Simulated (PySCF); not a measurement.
# CH₇FO₂Si₂: core binding energies at several levels of theory, part 3 of 4

PySCF 2.14.0. Atoms count from 0.

## 7. Core holes by ΔSCF: HF, X2C

The job: settings as JSON, then the geometry in Å.

```
{"job": {"kind": "xps", "xc": "HF"}, "charge": 0, "multiplicity": 1}
C     -2.018603    -0.399493     0.151498
Si    -0.623786     0.823533     0.044645
O      0.134268     1.090738     1.497686
O      0.507878     0.197814    -1.028772
Si     2.019210    -0.389442    -0.783171
F      2.016329    -1.103634     0.688886
H     -2.817223    -0.034122     0.815214
H     -2.451340    -0.576632    -0.845507
H     -1.660194    -1.365348     0.541140
H     -1.056484     2.155118    -0.443822
H      0.589897     0.332908     1.882186
H      2.325090    -1.429689    -1.793611
H      3.040185     0.686480    -0.735888
```

Level: delta-SCF UKS HF, pcX-2 on the ionised atom, pcseg-1 elsewhere, spin-free X2C.

Standard output:

```text
ground state, core basis on atom 0 (C), 158 functions
  cycle   1  E = -870.25488318  |g| = 7.62e-01
  cycle   2  E = -870.35131212  |g| = 4.36e-01
  cycle   3  E = -870.38546039  |g| = 6.41e-02
  cycle   4  E = -870.38674164  |g| = 1.14e-02
  cycle   5  E = -870.38678559  |g| = 4.50e-03
  cycle   6  E = -870.38679026  |g| = 1.11e-03
  cycle   7  E = -870.38679078  |g| = 2.23e-04
  E(ground) = -870.38679078 Eh
hole in C 1s of atom 0
  cycle   1  E = -859.16597829  |g| = 1.49e+00
  cycle   2  E = -859.53515911  |g| = 7.39e-01
  cycle   3  E = -859.71282008  |g| = 9.68e-02
  cycle   4  E = -859.71662898  |g| = 2.31e-02
  cycle   5  E = -859.71708077  |g| = 1.51e-02
  cycle   6  E = -859.71744998  |g| = 7.35e-03
  cycle   7  E = -859.71758464  |g| = 1.87e-03
  cycle   8  E = -859.71759177  |g| = 6.84e-04
  cycle   9  E = -859.71759219  |g| = 2.62e-04
  E(ion) = -859.71759219 Eh   <S^2> = 0.7826   hole on atom = 1.000   binding energy = 290.324 eV
ground state, core basis on atom 1 (Si), 169 functions
  cycle   1  E = -870.47183410  |g| = 7.99e-02
  cycle   2  E = -870.47228363  |g| = 1.08e-02
  cycle   3  E = -870.47230623  |g| = 3.00e-03
  cycle   4  E = -870.47230860  |g| = 7.72e-04
  cycle   5  E = -870.47230887  |g| = 2.20e-04
  E(ground) = -870.47230887 Eh
hole in Si 1s of atom 1
  cycle   1  E = -801.49131084  |g| = 4.32e+00
  cycle   2  E = -802.41543782  |g| = 1.00e+00
  cycle   3  E = -802.51673693  |g| = 1.24e-01
  cycle   4  E = -802.52132239  |g| = 4.73e-02
  cycle   5  E = -802.52219369  |g| = 8.70e-03
  cycle   6  E = -802.52224938  |g| = 3.22e-03
  cycle   7  E = -802.52226369  |g| = 1.33e-03
  cycle   8  E = -802.52226698  |g| = 6.77e-04
  cycle   9  E = -802.52226770  |g| = 3.31e-04
  E(ion) = -802.52226770 Eh   <S^2> = 0.7537   hole on atom = 1.000   binding energy = 1849.015 eV
hole in Si 2p of atom 1
  cycle   1  E = -866.21003795  |g| = 1.21e+00
  cycle   2  E = -866.47981539  |g| = 4.13e-01
  cycle   3  E = -866.51525093  |g| = 5.52e-02
  cycle   4  E = -866.51641551  |g| = 2.38e-02
  cycle   5  E = -866.51671727  |g| = 7.32e-03
  cycle   6  E = -866.51677854  |g| = 3.35e-03
  cycle   7  E = -866.51679954  |g| = 1.40e-03
  cycle   8  E = -866.51680365  |g| = 6.08e-04
  cycle   9  E = -866.51680418  |g| = 2.44e-04
  E(ion) = -866.51680418 Eh   <S^2> = 0.7582   hole on atom = 1.002   binding energy = 107.635 eV
  2p3/2 = 107.457 eV   2p1/2 = 108.053 eV
ground state, core basis on atom 2 (O), 158 functions
  cycle   1  E = -870.42060149  |g| = 3.61e-02
  cycle   2  E = -870.42071891  |g| = 7.90e-03
  cycle   3  E = -870.42072799  |g| = 4.49e-03
  cycle   4  E = -870.42073142  |g| = 5.30e-04
  cycle   5  E = -870.42073155  |g| = 1.77e-04
  E(ground) = -870.42073155 Eh
hole in O 1s of atom 2
  cycle   1  E = -849.84840832  |g| = 2.20e+00
  cycle   2  E = -850.38496951  |g| = 1.13e+00
  cycle   3  E = -850.64658647  |g| = 9.80e-02
  cycle   4  E = -850.64927259  |g| = 2.27e-02
  cycle   5  E = -850.64959103  |g| = 1.37e-02
  cycle   6  E = -850.64974454  |g| = 5.21e-03
  cycle   7  E = -850.64977439  |g| = 1.52e-03
  cycle   8  E = -850.64977694  |g| = 6.11e-04
  cycle   9  E = -850.64977732  |g| = 2.31e-04
  E(ion) = -850.64977732 Eh   <S^2> = 0.7676   hole on atom = 1.000   binding energy = 537.995 eV
ground state, core basis on atom 3 (O), 158 functions
  cycle   1  E = -870.42549716  |g| = 5.81e-02
  cycle   2  E = -870.42584467  |g| = 2.90e-02
  cycle   3  E = -870.42598686  |g| = 6.05e-03
  cycle   4  E = -870.42599371  |g| = 6.49e-04
  cycle   5  E = -870.42599383  |g| = 3.19e-04
  E(ground) = -870.42599383 Eh
hole in O 1s of atom 3
  cycle   1  E = -849.84920370  |g| = 2.21e+00
  cycle   2  E = -850.38182003  |g| = 1.16e+00
  cycle   3  E = -850.66702293  |g| = 1.02e-01
  cycle   4  E = -850.66983022  |g| = 2.44e-02
  cycle   5  E = -850.67014460  |g| = 1.36e-02
  cycle   6  E = -850.67029748  |g| = 4.59e-03
  cycle   7  E = -850.67032011  |g| = 1.04e-03
  cycle   8  E = -850.67032120  |g| = 3.72e-04
  E(ion) = -850.67032120 Eh   <S^2> = 0.7675   hole on atom = 1.000   binding energy = 537.579 eV
ground state, core basis on atom 4 (Si), 169 functions
  cycle   1  E = -870.47156943  |g| = 9.36e-02
  cycle   2  E = -870.47219640  |g| = 3.88e-02
  cycle   3  E = -870.47242905  |g| = 1.23e-02
  cycle   4  E = -870.47245793  |g| = 1.19e-03
  cycle   5  E = -870.47245844  |g| = 4.65e-04
  E(ground) = -870.47245844 Eh
hole in Si 1s of atom 4
  cycle   1  E = -801.46218624  |g| = 4.31e+00
  cycle   2  E = -802.39184945  |g| = 9.87e-01
  cycle   3  E = -802.47844797  |g| = 1.25e-01
  cycle   4  E = -802.48225027  |g| = 5.60e-02
  cycle   5  E = -802.48333787  |g| = 7.11e-03
  cycle   6  E = -802.48338139  |g| = 3.00e-03
  cycle   7  E = -802.48339267  |g| = 1.58e-03
  cycle   8  E = -802.48339624  |g| = 7.82e-04
  cycle   9  E = -802.48339735  |g| = 2.97e-04
  E(ion) = -802.48339735 Eh   <S^2> = 0.7537   hole on atom = 1.000   binding energy = 1850.077 eV
hole in Si 2p of atom 4
  cycle   1  E = -866.18082886  |g| = 1.20e+00
  cycle   2  E = -866.45079713  |g| = 3.86e-01
  cycle   3  E = -866.47587026  |g| = 6.06e-02
  cycle   4  E = -866.47699265  |g| = 2.52e-02
  cycle   5  E = -866.47727345  |g| = 6.08e-03
  cycle   6  E = -866.47731741  |g| = 3.06e-03
  cycle   7  E = -866.47733121  |g| = 1.56e-03
  cycle   8  E = -866.47733444  |g| = 6.91e-04
  cycle   9  E = -866.47733512  |g| = 2.23e-04
  E(ion) = -866.47733512 Eh   <S^2> = 0.7552   hole on atom = 1.002   binding energy = 108.713 eV
  2p3/2 = 108.490 eV   2p1/2 = 109.085 eV
ground state, core basis on atom 5 (F), 158 functions
  cycle   1  E = -870.44232710  |g| = 3.95e-02
  cycle   2  E = -870.44243214  |g| = 9.60e-03
  cycle   3  E = -870.44244324  |g| = 4.98e-03
  cycle   4  E = -870.44244690  |g| = 5.81e-04
  cycle   5  E = -870.44244706  |g| = 2.13e-04
  E(ground) = -870.44244706 Eh
hole in F 1s of atom 5
  cycle   1  E = -844.12709123  |g| = 2.56e+00
  cycle   2  E = -844.80093306  |g| = 1.15e+00
  cycle   3  E = -845.01340805  |g| = 7.81e-02
  cycle   4  E = -845.01485180  |g| = 2.04e-02
  cycle   5  E = -845.01503190  |g| = 1.16e-02
  cycle   6  E = -845.01510350  |g| = 3.20e-03
  cycle   7  E = -845.01511078  |g| = 6.51e-04
  cycle   8  E = -845.01511112  |g| = 3.25e-04
  E(ion) = -845.01511112 Eh   <S^2> = 0.7607   hole on atom = 1.000   binding energy = 691.913 eV
```


Binding energies by hole, beside the orbital energy of the ground state; the difference holds orbital relaxation and, for a density functional, its self-interaction error:

| hole | stands for | environment | ΔSCF (eV; 2p as the shell's mean) | −ε (eV) | ⟨S²⟩ |
| --- | --- | --- | --- | --- | --- |
| C1s on C0 | C0 | methyl carbon bonded to Si | 290.32 | 305.3 | 0.783 |
| Si1s on Si1 | Si1 | silicon bonded to C, 2 O, H | 1849.01 | 1877.1 | 0.754 |
| Si2p on Si1 | Si1 | silicon bonded to C, 2 O, H | 107.66 | 116.0 | 0.758 |
| O1s on O2 | O2 | oxygen bonded to Si, H | 538.00 | 559.8 | 0.768 |
| O1s on O3 | O3 | oxygen bonded to 2 Si | 537.58 | 559.9 | 0.768 |
| Si1s on Si4 | Si4 | silicon bonded to F, O, 2 H | 1850.08 | 1877.9 | 0.754 |
| Si2p on Si4 | Si4 | silicon bonded to F, O, 2 H | 108.69 | 116.8 | 0.755 |
| F1s on F5 | F5 | fluorine bonded to Si | 691.91 | 716.1 | 0.761 |

With the spin-orbit splitting: Si1 2p3/2 107.46, 2p1/2 108.05 eV; Si4 2p3/2 108.49, 2p1/2 109.08 eV. The table gives each 2p level as the mean over the whole 2p shell (two parts 2p3/2, one part 2p1/2), which differs a little from the single hole in the log.

## 8. Core holes by ΔSCF: SCAN, X2C

Settings changed since step 7:

```diff
@@ -1,2 +1,2 @@
-{"job": {"kind": "xps", "xc": "HF"}, "charge": 0, "multiplicity": 1}
+{"job": {"kind": "xps", "basis": "pcX-1"}, "charge": 0, "multiplicity": 1}
 C     -2.018603    -0.399493     0.151498
```

Method: delta-SCF UKS SCAN, pcX-1 on the ionised atom, pcseg-1 elsewhere, spin-free X2C.

Standard output:

```text
ground state, core basis on atom 0 (C), 137 functions
  cycle   1  E = -872.69340842  |g| = 1.08e+00
  cycle   2  E = -872.24394091  |g| = 1.88e+00
  cycle   3  E = -872.90594042  |g| = 1.71e-01
  cycle   4  E = -872.91151769  |g| = 7.41e-02
  cycle   5  E = -872.91254411  |g| = 2.71e-02
  cycle   6  E = -872.91267503  |g| = 7.00e-03
  cycle   7  E = -872.91268840  |g| = 1.58e-03
  cycle   8  E = -872.91268475  |g| = 7.69e-04
  cycle   9  E = -872.91268867  |g| = 2.15e-04
  E(ground) = -872.98049373 Eh
hole in C 1s of atom 0
  cycle   1  E = -861.68008210  |g| = 1.50e+00
  cycle   2  E = -861.17788368  |g| = 1.68e+00
  cycle   3  E = -862.19366457  |g| = 3.44e-01
  cycle   4  E = -862.22005294  |g| = 2.28e-01
  cycle   5  E = -862.23908086  |g| = 4.10e-02
  cycle   6  E = -862.23965426  |g| = 1.41e-02
  cycle   7  E = -862.23972306  |g| = 5.46e-03
  cycle   8  E = -862.23973396  |g| = 1.88e-03
  cycle   9  E = -862.23973725  |g| = 1.21e-03
  cycle  10  E = -862.23973738  |g| = 4.41e-04
  E(ion) = -862.30668699 Eh   <S^2> = 0.7661   hole on atom = 1.000   binding energy = 290.449 eV
ground state, core basis on atom 1 (Si), 149 functions
  cycle   1  E = -873.01388986  |g| = 1.86e-01
  cycle   2  E = -873.01373261  |g| = 5.54e-02
  cycle   3  E = -873.01376722  |g| = 4.71e-02
  cycle   4  E = -873.01434953  |g| = 6.93e-03
  cycle   5  E = -873.01435546  |g| = 9.26e-04
  cycle   6  E = -873.01435610  |g| = 2.68e-04
  E(ground) = -873.04050524 Eh
hole in Si 1s of atom 1
  cycle   1  E = -804.04705776  |g| = 4.35e+00
  cycle   2  E = -804.25862937  |g| = 2.07e+00
  cycle   3  E = -804.78117258  |g| = 7.88e-01
  cycle   4  E = -805.04536857  |g| = 3.37e-01
  cycle   5  E = -805.08067494  |g| = 1.32e-01
  cycle   6  E = -805.08805416  |g| = 3.05e-02
  cycle   7  E = -805.08822028  |g| = 2.38e-02
  cycle   8  E = -805.08843149  |g| = 5.65e-03
  cycle   9  E = -805.08844522  |g| = 2.04e-03
  cycle  10  E = -805.08844492  |g| = 5.90e-04
  cycle  11  E = -805.08844631  |g| = 1.21e-04
  E(ion) = -805.12308494 Eh   <S^2> = 0.7519   hole on atom = 1.000   binding energy = 1848.127 eV
hole in Si 2p of atom 1
  cycle   1  E = -868.70699862  |g| = 1.23e+00
  cycle   2  E = -868.63068187  |g| = 1.06e+00
  cycle   3  E = -868.97382828  |g| = 3.10e-01
  cycle   4  E = -869.01241300  |g| = 1.21e-01
  cycle   5  E = -869.01699317  |g| = 4.25e-02
  cycle   6  E = -869.01776658  |g| = 1.33e-02
  cycle   7  E = -869.01783135  |g| = 5.91e-03
  cycle   8  E = -869.01784296  |g| = 2.65e-03
  cycle   9  E = -869.01784676  |g| = 3.77e-04
  E(ion) = -869.05503985 Eh   <S^2> = 0.7510   hole on atom = 1.003   binding energy = 108.450 eV
  2p3/2 = 108.184 eV   2p1/2 = 108.809 eV
ground state, core basis on atom 2 (O), 137 functions
  cycle   1  E = -872.91519203  |g| = 3.62e-02
  cycle   2  E = -872.91524314  |g| = 2.54e-02
  cycle   3  E = -872.91541578  |g| = 6.74e-03
  cycle   4  E = -872.91542038  |g| = 4.92e-03
  cycle   5  E = -872.91542404  |g| = 3.88e-04
  E(ground) = -872.98031527 Eh
hole in O 1s of atom 2
  cycle   1  E = -852.31885243  |g| = 2.21e+00
  cycle   2  E = -851.88954080  |g| = 2.13e+00
  cycle   3  E = -853.05553592  |g| = 4.38e-01
  cycle   4  E = -853.08126333  |g| = 3.08e-01
  cycle   5  E = -853.11625837  |g| = 6.71e-02
  cycle   6  E = -853.11760850  |g| = 3.08e-02
  cycle   7  E = -853.11798730  |g| = 7.60e-03
  cycle   8  E = -853.11800116  |g| = 4.10e-03
  cycle   9  E = -853.11801182  |g| = 8.91e-04
  cycle  10  E = -853.11801042  |g| = 3.09e-04
  E(ion) = -853.18487291 Eh   <S^2> = 0.7610   hole on atom = 1.000   binding energy = 538.661 eV
ground state, core basis on atom 3 (O), 137 functions
  cycle   1  E = -872.91744688  |g| = 3.95e-02
  cycle   2  E = -872.91680964  |g| = 6.85e-02
  cycle   3  E = -872.91764876  |g| = 6.12e-03
  cycle   4  E = -872.91765223  |g| = 3.64e-03
  cycle   5  E = -872.91765704  |g| = 2.47e-04
  E(ground) = -872.98232686 Eh
hole in O 1s of atom 3
  cycle   1  E = -852.31260728  |g| = 2.23e+00
  cycle   2  E = -851.80631040  |g| = 2.20e+00
  cycle   3  E = -853.05054800  |g| = 4.94e-01
  cycle   4  E = -853.08099968  |g| = 3.75e-01
  cycle   5  E = -853.13144831  |g| = 6.01e-02
  cycle   6  E = -853.13261435  |g| = 2.24e-02
  cycle   7  E = -853.13284948  |g| = 7.01e-03
  cycle   8  E = -853.13286345  |g| = 3.79e-03
  cycle   9  E = -853.13286888  |g| = 6.88e-04
  cycle  10  E = -853.13286784  |g| = 2.20e-04
  E(ion) = -853.19866204 Eh   <S^2> = 0.7614   hole on atom = 1.000   binding energy = 538.341 eV
ground state, core basis on atom 4 (Si), 149 functions
  cycle   1  E = -873.01497103  |g| = 1.89e-01
  cycle   2  E = -873.01452677  |g| = 7.63e-02
  cycle   3  E = -873.01389674  |g| = 9.00e-02
  cycle   4  E = -873.01534478  |g| = 1.29e-02
  cycle   5  E = -873.01537022  |g| = 2.66e-03
  cycle   6  E = -873.01536782  |g| = 4.71e-04
  E(ground) = -873.04081563 Eh
hole in Si 1s of atom 4
  cycle   1  E = -804.02312762  |g| = 4.34e+00
  cycle   2  E = -802.80271217  |g| = 2.42e+00
  cycle   3  E = -801.59005744  |g| = 1.90e+00
  cycle   4  E = -804.97785082  |g| = 4.12e-01
  cycle   5  E = -805.01103510  |g| = 3.52e-01
  cycle   6  E = -805.05044308  |g| = 1.08e-01
  cycle   7  E = -805.05558266  |g| = 1.58e-02
  cycle   8  E = -805.05566620  |g| = 8.64e-03
  cycle   9  E = -805.05568711  |g| = 4.33e-03
  cycle  10  E = -805.05569577  |g| = 1.38e-03
  cycle  11  E = -805.05569668  |g| = 5.36e-04
  cycle  12  E = -805.05569545  |g| = 1.51e-04
  E(ion) = -805.09081614 Eh   <S^2> = 0.7520   hole on atom = 1.000   binding energy = 1849.014 eV
hole in Si 2p of atom 4
  cycle   1  E = -868.68317010  |g| = 1.22e+00
  cycle   2  E = -867.85766868  |g| = 1.43e+00
  cycle   3  E = -868.84289255  |g| = 5.02e-01
  cycle   4  E = -868.97753960  |g| = 1.28e-01
  cycle   5  E = -868.98262780  |g| = 8.58e-02
  cycle   6  E = -868.98514041  |g| = 3.22e-02
  cycle   7  E = -868.98554614  |g| = 7.79e-03
  cycle   8  E = -868.98556882  |g| = 3.13e-03
  cycle   9  E = -868.98557261  |g| = 1.27e-03
  cycle  10  E = -868.98557322  |g| = 3.85e-04
  E(ion) = -869.02285199 Eh   <S^2> = 0.7510   hole on atom = 1.003   binding energy = 109.334 eV
  2p3/2 = 109.057 eV   2p1/2 = 109.685 eV
ground state, core basis on atom 5 (F), 137 functions
  cycle   1  E = -872.90990318  |g| = 4.81e-02
  cycle   2  E = -872.90994168  |g| = 3.45e-02
  cycle   3  E = -872.91010321  |g| = 1.99e-02
  cycle   4  E = -872.91016389  |g| = 4.72e-03
  cycle   5  E = -872.91017112  |g| = 1.03e-03
  cycle   6  E = -872.91017030  |g| = 3.54e-04
  E(ground) = -872.98127017 Eh
hole in F 1s of atom 5
  cycle   1  E = -846.56987620  |g| = 2.57e+00
  cycle   2  E = -846.54316910  |g| = 2.07e+00
  cycle   3  E = -847.39529012  |g| = 3.72e-01
  cycle   4  E = -847.37864270  |g| = 4.00e-01
  cycle   5  E = -847.44115686  |g| = 4.11e-02
  cycle   6  E = -847.44160763  |g| = 2.45e-02
  cycle   7  E = -847.44182740  |g| = 4.63e-03
  cycle   8  E = -847.44183618  |g| = 1.56e-03
  cycle   9  E = -847.44183755  |g| = 5.27e-04
  cycle  10  E = -847.44183769  |g| = 1.56e-04
  E(ion) = -847.51982560 Eh   <S^2> = 0.7561   hole on atom = 1.000   binding energy = 692.841 eV
```


The holes in one table. −ε is the ground-state orbital energy:

| hole | stands for | environment | ΔSCF (eV; 2p as the shell's mean) | −ε (eV) | ⟨S²⟩ |
| --- | --- | --- | --- | --- | --- |
| C1s on C0 | C0 | methyl carbon bonded to Si | 290.45 | 273.3 | 0.766 |
| Si1s on Si1 | Si1 | silicon bonded to C, 2 O, H | 1848.13 | 1794.5 | 0.752 |
| Si2p on Si1 | Si1 | silicon bonded to C, 2 O, H | 108.39 | 97.2 | 0.751 |
| O1s on O2 | O2 | oxygen bonded to Si, H | 538.66 | 516.4 | 0.761 |
| O1s on O3 | O3 | oxygen bonded to 2 Si | 538.34 | 516.6 | 0.761 |
| Si1s on Si4 | Si4 | silicon bonded to F, O, 2 H | 1849.01 | 1795.2 | 0.752 |
| Si2p on Si4 | Si4 | silicon bonded to F, O, 2 H | 109.27 | 97.9 | 0.751 |
| F1s on F5 | F5 | fluorine bonded to Si | 692.84 | 666.2 | 0.756 |

With the spin-orbit splitting: Si1 2p3/2 108.18, 2p1/2 108.81 eV; Si4 2p3/2 109.06, 2p1/2 109.68 eV. The table gives each 2p level as the mean over the whole 2p shell (two parts 2p3/2, one part 2p1/2), which differs a little from the single hole in the log.

[end of part 3 of 4]

Cost: 9 timed runs behind this (inputs of 13 atoms) took 38 s to 2.2 min of wall time each (median 59 s), on one thread of Arm Neoverse V1. The hosts were shared with other jobs.
